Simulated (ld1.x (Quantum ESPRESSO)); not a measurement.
**A PAW potential for Hf, from input to tests**

Task: generate the file, and judge it by its errors in other configurations, its logarithmic derivatives, its ghosts and its cutoff.

Method: ld1.x (Quantum ESPRESSO) 7.5, PBE, fully relativistic.

2 further runs of the same task are left out: 2 that didn't finish.

## (1) Starting point

Typed settings, in words:

| Property | Result |
| --- | --- |
| element | hafnium (Hf, Z = 72) |
| type | PAW |
| frozen core | [Kr] 4d10 4f14 |
| valence charge | 12 |
| reference configuration | 5s2 5p6 5d2 6s2 6p0 |
| partial waves | 5s (bound): rcut 1.50, rcutus 1.65 bohr; 6s (bound): rcut 1.50, rcutus 1.65 bohr; 5p (bound): rcut 2.60, rcutus 2.96 bohr; 6p (bound, empty): rcut 2.60, rcutus 2.96 bohr; 5d (bound): rcut 1.95, rcutus 2.15 bohr; 5d channel at 2.95 Ry: rcut 1.95, rcutus 2.15 bohr |
| local potential | all-electron potential smoothed inside 2.50 bohr (lloc = -1) |
| core correction | a·sin(br)/r model core inside 1.70 bohr |
| augmentation charge | BESSEL, radius 1.40 bohr |

An earlier all-electron run gives the scale for the radii.

All-electron outer shells of the reference configuration (PBE, scalar-relativistic, ld1.x):

```tsv
shell	level (eV)	outermost node (bohr)	outermost maximum (bohr)
4d	-206.67	0.23	0.47
5s	-67.02	0.55	1.01
5p	-35.57	0.60	1.16
4f	-16.83	–	0.45
6s	-5.11	1.37	2.89
5d	-2.69	0.67	1.69
6p	-1.40	1.66	4.05
```

## (2) Generating the potential

Hf.in

```
 &input
   title='Hf', zed=72., rel=2, dft='PBE', iswitch=3,
   config='[Xe] 4f14 5d2 6s2 6p0', rel_dist='average',
   nld=5, rlderiv=3.20, eminld=-7.0, emaxld=5.0, deld=0.02
 /
 &inputp
   pseudotype=3, lpaw=.true., tm=.true., lloc=-1, rcloc=2.50,
   nlcc=.true., rcore=1.70,
   which_augfun='BESSEL', rmatch_augfun=1.40,
   file_pseudopw='Hf.UPF', file_wfcaegen='ae.wfc', file_wfcncgen='nc.wfc', file_beta='beta', file_chi='chi', file_wfcusgen='us.wfc'
 /
6
5S  1  0   2.00   0.00  1.50  1.65  0.0
6S  2  0   2.00   0.00  1.50  1.65  0.0
5P  2  1   6.00   0.00  2.60  2.96  0.0
6P  3  1   0.00   0.00  2.60  2.96  0.0
5D  3  2   2.00   0.00  1.95  2.15  0.0
5D  3  2   0.00   2.95  1.95  2.15  0.0
 &test
   configts(1)='5s2 5p6 5d2 6s2 6p0'
 /
```

Run with:

```sh
$ ld1.x < Hf.in > Hf.out
```

The output, Hf.out (without the banner and most projector matrices):

```text
     Program LD1 v.7.5
     --------------------------- All-electron run ----------------------------

     Hf
     dirac relativistic calculation

     atomic number is 72.00
     dft =PBE   lsd =0 sic =0 latt =0  beta=0.20 tr2=1.0E-14
     Exchange-correlation= PBE
                           (   1   4   3   4   0   0   0)
     mesh =1271 r(mesh) =  99.31870 a.u. xmin = -7.00 dx = 0.01250
     1 Ry =  13.60569312 eV, c = 137.03599908

     n l j   nl                  e(Ry)          e(Ha)          e(eV)
     Spin orbit split results
     1 0 0.5 1S 1( 2.00)     -4792.2033     -2396.1016    -65201.2471
     2 0 0.5 2S 1( 2.00)      -819.0143      -409.5072    -11143.2574
     2 1 0.5 2P 1( 2.00)      -782.1419      -391.0709    -10641.5825
     2 1 1.5 2P 1( 4.00)      -694.5347      -347.2673     -9449.6257
     3 0 0.5 3S 1( 2.00)      -186.6039       -93.3019     -2538.8748
     3 1 0.5 3P 1( 2.00)      -170.2746       -85.1373     -2316.7039
     3 1 1.5 3P 1( 4.00)      -151.4998       -75.7499     -2061.2593
     4 0 0.5 4S 1( 2.00)       -37.5930       -18.7965      -511.4792
     4 1 0.5 4P 1( 2.00)       -30.9054       -15.4527      -420.4898
     4 1 1.5 4P 1( 4.00)       -26.6095       -13.3048      -362.0408
     3 2 1.5 3D 1( 4.00)      -123.8959       -61.9480     -1685.6899
     3 2 2.5 3D 1( 6.00)      -119.8018       -59.9009     -1629.9859
     5 0 0.5 5S 1( 2.00)        -4.9143        -2.4572       -66.8625
     5 1 0.5 5P 1( 2.00)        -3.0241        -1.5121       -41.1450
     5 1 1.5 5P 1( 4.00)        -2.4532        -1.2266       -33.3773
     4 2 1.5 4D 1( 4.00)       -15.6282        -7.8141      -212.6332
     4 2 2.5 4D 1( 6.00)       -14.8416        -7.4208      -201.9309
     4 3 2.5 4F 1( 6.00)        -1.3050        -0.6525       -17.7557
     4 3 3.5 4F 1( 8.00)        -1.1769        -0.5884       -16.0120
     5 2 1.5 5D 1( 0.80)        -0.2180        -0.1090        -2.9665
     5 2 2.5 5D 1( 1.20)        -0.1851        -0.0925        -2.5182
     6 0 0.5 6S 1( 2.00)        -0.3756        -0.1878        -5.1104
     6 1 0.5 6P 1( 0.00)        -0.1235        -0.0618        -1.6804
     6 1 1.5 6P 1( 0.00)        -0.0952        -0.0476        -1.2957
     Averaged results
     1 0     1S 1( 2.00)     -4792.2033     -2396.1016    -65201.2471
     2 0     2S 1( 2.00)      -819.0143      -409.5072    -11143.2574
     2 1     2P 1( 6.00)      -723.7371      -361.8685     -9846.9446
     3 0     3S 1( 2.00)      -186.6039       -93.3019     -2538.8748
     3 1     3P 1( 6.00)      -157.7580       -78.8790     -2146.4075
     4 0     4S 1( 2.00)       -37.5930       -18.7965      -511.4792
     4 1     4P 1( 6.00)       -28.0415       -14.0207      -381.5238
     3 2     3D 1(10.00)      -121.4394       -60.7197     -1652.2675
     5 0     5S 1( 2.00)        -4.9143        -2.4572       -66.8625
     5 1     5P 1( 6.00)        -2.6435        -1.3217       -35.9665
     4 2     4D 1(10.00)       -15.1563        -7.5781      -206.2118
     4 3     4F 1(14.00)        -1.2318        -0.6159       -16.7593
     5 2     5D 1( 2.00)        -0.1983        -0.0991        -2.6975
     6 0     6S 1( 2.00)        -0.3756        -0.1878        -5.1104
     6 1     6P 1( 0.00)        -0.1047        -0.0523        -1.4240

     final scf error:  8.2E-15 reached in  26 iterations

     Etot =  -30195.380863 Ry,  -15097.690431 Ha, -410829.085752 eV

     Ekin =   33784.164166 Ry,   16892.082083 Ha,  459656.970059 eV
     Encl =  -75208.267360 Ry,  -37604.133680 Ha,-1023260.606015 eV
     Eh   =   11848.111250 Ry,    5924.055625 Ha,  161201.765751 eV
     Exc  =    -619.388918 Ry,    -309.694459 Ha,   -8427.215546 eV

     normalization and overlap integrals

     s(1S/1S) =  1.000000  <r> =   0.0190  <r2> =    0.0005  r(max) =   0.0120
     s(2S/2S) =  1.000000  <r> =   0.0798  <r2> =    0.0076  r(max) =   0.0679
     s(2P/2P) =  1.000000  <r> =   0.0661  <r2> =    0.0054  r(max) =   0.0516
     s(2P/2P) =  1.000000  <r> =   0.0738  <r2> =    0.0066  r(max) =   0.0577
     s(3S/3S) =  1.000000  <r> =   0.2081  <r2> =    0.0497  r(max) =   0.1917
     s(3P/3P) =  1.000000  <r> =   0.1981  <r2> =    0.0457  r(max) =   0.1801
     s(3P/3P) =  1.000000  <r> =   0.2125  <r2> =    0.0524  r(max) =   0.1941
     s(4S/4S) =  1.000000  <r> =   0.4681  <r2> =    0.2477  r(max) =   0.4375
     s(4P/4P) =  1.000000  <r> =   0.4746  <r2> =    0.2567  r(max) =   0.4375
     s(4P/4P) =  1.000000  <r> =   0.5075  <r2> =    0.2932  r(max) =   0.4657
     s(3D/3D) =  1.000000  <r> =   0.1863  <r2> =    0.0408  r(max) =   0.1531
     s(3D/3D) =  1.000000  <r> =   0.1908  <r2> =    0.0426  r(max) =   0.1570
     s(5S/5S) =  1.000000  <r> =   1.1358  <r2> =    1.4524  r(max) =   1.0109
     s(5P/5P) =  1.000000  <r> =   1.2667  <r2> =    1.8245  r(max) =   1.1033
     s(5P/5P) =  1.000000  <r> =   1.3771  <r2> =    2.1599  r(max) =   1.1893
     s(4D/4D) =  1.000000  <r> =   0.5285  <r2> =    0.3244  r(max) =   0.4657
     s(4D/4D) =  1.000000  <r> =   0.5400  <r2> =    0.3385  r(max) =   0.4775
     s(4F/4F) =  1.000000  <r> =   0.6707  <r2> =    0.5827  r(max) =   0.4542
     s(4F/4F) =  1.000000  <r> =   0.6836  <r2> =    0.6079  r(max) =   0.4599
     s(5D/5D) =  1.000000  <r> =   2.4371  <r2> =    7.4458  r(max) =   1.6667
     s(5D/5D) =  1.000000  <r> =   2.5725  <r2> =    8.3462  r(max) =   1.7304
     s(6S/6S) =  1.000000  <r> =   3.4513  <r2> =   13.5983  r(max) =   2.8888
     s(6P/6P) =  1.000000  <r> =   4.7785  <r2> =   26.6565  r(max) =   3.8032
     s(6P/6P) =  1.000000  <r> =   5.2802  <r2> =   32.5813  r(max) =   4.1509

     ------------------------ End of All-electron run ------------------------

     --------------------- Generating PAW atomic setup --------------------

      Generating local potential from pseudized AE potential:
      Matching radius rcloc =   2.5000

      Local pseudo, rcloc= 2.518 Estimated cut-off energy=     3.88 Ry

      Computing core charge for nlcc:

       r > 1.71 : true rho core
       r < 1.71 : rho core = a sin(br)/r    a=   1.11  b=   1.58

      Integrated core pseudo-charge :   1.55

     Fully relativistic calculation: |psi|^2

     Wfc 5S LC norm =  0.99962924 SC norm =  0.00037075 missing  0.00000000
     Speed at rcutus      0.723 a.u.,  v/c =  0.005277,  (v/c)^2 = -0.00002785

     Wfc 6S LC norm =  0.99996083 SC norm =  0.00003728 missing  0.00000189
     Speed at rcutus      0.381 a.u.,  v/c =  0.002782,  (v/c)^2 =  0.00000774

     Wfc 5P LC norm =  0.99970316 SC norm =  0.00029683 missing  0.00000001
     Speed at rcutus      0.162 a.u.,  v/c =  0.001179,  (v/c)^2 = -0.00000139

     Wfc 5P LC norm =  0.99974700 SC norm =  0.00025295 missing  0.00000005
     Speed at rcutus      0.197 a.u.,  v/c =  0.001437,  (v/c)^2 = -0.00000207

     Wfc 6P LC norm =  0.99998062 SC norm =  0.00001919 missing  0.00000019
     Speed at rcutus      0.380 a.u.,  v/c =  0.002770,  (v/c)^2 =  0.00000767

     Wfc 6P LC norm =  0.99998410 SC norm =  0.00001333 missing  0.00000258
     Speed at rcutus      0.329 a.u.,  v/c =  0.002397,  (v/c)^2 =  0.00000575

     Wfc 5D LC norm =  0.99991257 SC norm =  0.00008741 missing  0.00000002
     Speed at rcutus      0.749 a.u.,  v/c =  0.005464,  (v/c)^2 =  0.00002986

     Wfc 5D LC norm =  0.99992087 SC norm =  0.00007654 missing  0.00000259
     Speed at rcutus      0.750 a.u.,  v/c =  0.005471,  (v/c)^2 =  0.00002993
      Wfc-us  5S rcutus= 1.646  Estimated cut-off energy=    19.79 Ry
      Wfc-us  6S rcutus= 1.646  Estimated cut-off energy=    38.39 Ry
      Wfc-us  5P rcutus= 2.925  Estimated cut-off energy=    10.64 Ry
      Wfc-us  5P rcutus= 2.925  Estimated cut-off energy=    10.46 Ry
      Wfc-us  6P rcutus= 2.925  Estimated cut-off energy=     8.26 Ry
      Wfc-us  6P rcutus= 2.925  Estimated cut-off energy=     8.05 Ry
      Wfc-us  5D rcutus= 2.167  Estimated cut-off energy=    24.14 Ry
      Wfc-us  5D rcutus= 2.167  Estimated cut-off energy=    24.05 Ry
      Wfc-us  5D rcutus= 2.167  Estimated cut-off energy=    43.74 Ry
      Wfc-us  5D rcutus= 2.167  Estimated cut-off energy=    43.17 Ry

     Required augmentation: BESSEL   radius:    1.400000
     Suggested rho cutoff for augmentation:  49.47 Ry

     Estimated PAW energy = -700.005207 Ryd

     The PAW screened D coefficients
     0.28913     0.32086     0.00000     0.00000     0.00000     0.00000
     0.00000     0.00000     0.00000     0.00000
     0.32086     0.05571     0.00000     0.00000     0.00000     0.00000
     0.00000     0.00000     0.00000     0.00000
     0.00000     0.00000    -2.78391     0.00000    -0.24748     0.00000
     0.00000     0.00000     0.00000     0.00000
     0.00000     0.00000     0.00000    -2.08825     0.00000    -0.23269
     0.00000     0.00000     0.00000     0.00000
     0.00000     0.00000    -0.24748     0.00000     0.10886     0.00000
     0.00000     0.00000     0.00000     0.00000
     0.00000     0.00000     0.00000    -0.23269     0.00000     0.05637
     0.00000     0.00000     0.00000     0.00000
     0.00000     0.00000     0.00000     0.00000     0.00000     0.00000
    -0.48821     0.00000    -0.55609     0.00000
     0.00000     0.00000     0.00000     0.00000     0.00000     0.00000
     0.00000    -0.41516     0.00000    -0.48701
     0.00000     0.00000     0.00000     0.00000     0.00000     0.00000
    -0.55609     0.00000    -1.75942     0.00000
     0.00000     0.00000     0.00000     0.00000     0.00000     0.00000
     0.00000    -0.48701     0.00000    -1.44305

     The PAW descreened D coefficients (US)
    -1.42825    -0.44184     0.00000     0.00000     0.00000     0.00000
     0.00000     0.00000     0.00000     0.00000
    -0.44184    -0.24588     0.00000     0.00000     0.00000     0.00000
     0.00000     0.00000     0.00000     0.00000
     0.00000     0.00000     5.74817     0.00000     1.40727     0.00000
     0.00000     0.00000     0.00000     0.00000
     0.00000     0.00000     0.00000     5.35364     0.00000     1.37458
     0.00000     0.00000     0.00000     0.00000
     0.00000     0.00000     1.40727     0.00000     0.09206     0.00000
     0.00000     0.00000     0.00000     0.00000
     0.00000     0.00000     0.00000     1.37458     0.00000     0.18293
     0.00000     0.00000     0.00000     0.00000
     0.00000     0.00000     0.00000     0.00000     0.00000     0.00000
     0.14909     0.00000    -0.71965     0.00000
     0.00000     0.00000     0.00000     0.00000     0.00000     0.00000
     0.00000     0.07938     0.00000    -0.58319
     0.00000     0.00000     0.00000     0.00000     0.00000     0.00000
    -0.71965     0.00000    -3.04571     0.00000
     0.00000     0.00000     0.00000     0.00000     0.00000     0.00000
     0.00000    -0.58319     0.00000    -2.43152

     ------------------- End of pseudopotential generation -------------------

     [... the all-electron block is printed once more ...]


     Computing logarithmic derivative in   3.21267

       Warning: n=3, l=1 expected 1 nodes, found 0
       Setting wfc to zero for this iteration
       (This warning will only be printed once per wavefunction)

       Zero norm: self consistency problem; state:  7 (l=  1, j=0.5)
     Computing logarithmic derivative in   3.21267
     Computing the partial wave expansion
     R is outside the sphere for l=    0 j= 0.50
     R is outside the sphere for l=    0 j= 0.50
     R is outside the sphere for l=    1 j= 0.50
     R is outside the sphere for l=    1 j= 0.50
     R is outside the sphere for l=    1 j= 1.50
     R is outside the sphere for l=    1 j= 1.50
     R is outside the sphere for l=    2 j= 1.50
     R is outside the sphere for l=    2 j= 1.50
     R is outside the sphere for l=    2 j= 2.50
     R is outside the sphere for l=    2 j= 2.50

     ---------------------- Testing the pseudopotential ----------------------

     Hf
     dirac relativistic calculation

     atomic number is 72.00   valence charge is 12.00
     dft = SLA  PW   PBX  PBC   lsd =0 sic =0 latt =0  beta=0.20 tr2=1.0E-14
     mesh =1271 r(mesh) =  99.31870 xmin = -7.00 dx = 0.01250

     n l  j  nl             e AE (Ry)       e PS (Ry)    De AE-PS (Ry)
     1 0 0.5 5S   1( 2.00)       -4.91430       -4.91431        0.00001
     2 1 0.5 5P   1( 2.00)       -3.02410       -3.02410       -0.00001
     2 1 1.5 5P   1( 4.00)       -2.45318       -2.45318       -0.00000
     3 2 1.5 5D   1( 0.80)       -0.21804       -0.21804       -0.00000
     3 2 2.5 5D   1( 1.20)       -0.18508       -0.18509        0.00000
     2 0 0.5 6S   1( 2.00)       -0.37561       -0.37561        0.00000
     3 1 0.5 6P   1( 0.00)       -0.12351       -0.12351        0.00000
     3 1 1.5 6P   1( 0.00)       -0.09523       -0.09523       -0.00000

     eps = 4.8E-16  iter =  4

     Etot =  -30195.380863 Ry,  -15097.690431 Ha, -410829.085752 eV
     Etotps =  -700.005185 Ry,    -350.002592 Ha,   -9524.055726 eV

     Ekin =     206.933939 Ry,     103.466969 Ha,    2815.479668 eV
     Encl =    -362.616768 Ry,    -181.308384 Ha,   -4933.652472 eV
     Ehrt =      75.066560 Ry,      37.533280 Ha,    1021.332574 eV
     Ecxc =    -619.388915 Ry,    -309.694457 Ha,   -8427.215496 eV
     (Ecc =      -1.046519 Ry,      -0.523260 Ha,     -14.238623 eV)

     ---------------------- End of pseudopotential test ----------------------
```

Run time: 4.2 s. Hardware: 1 thread, shared host. (Generation and the later configuration tests together.)

(Continued in part 2 of 2.)
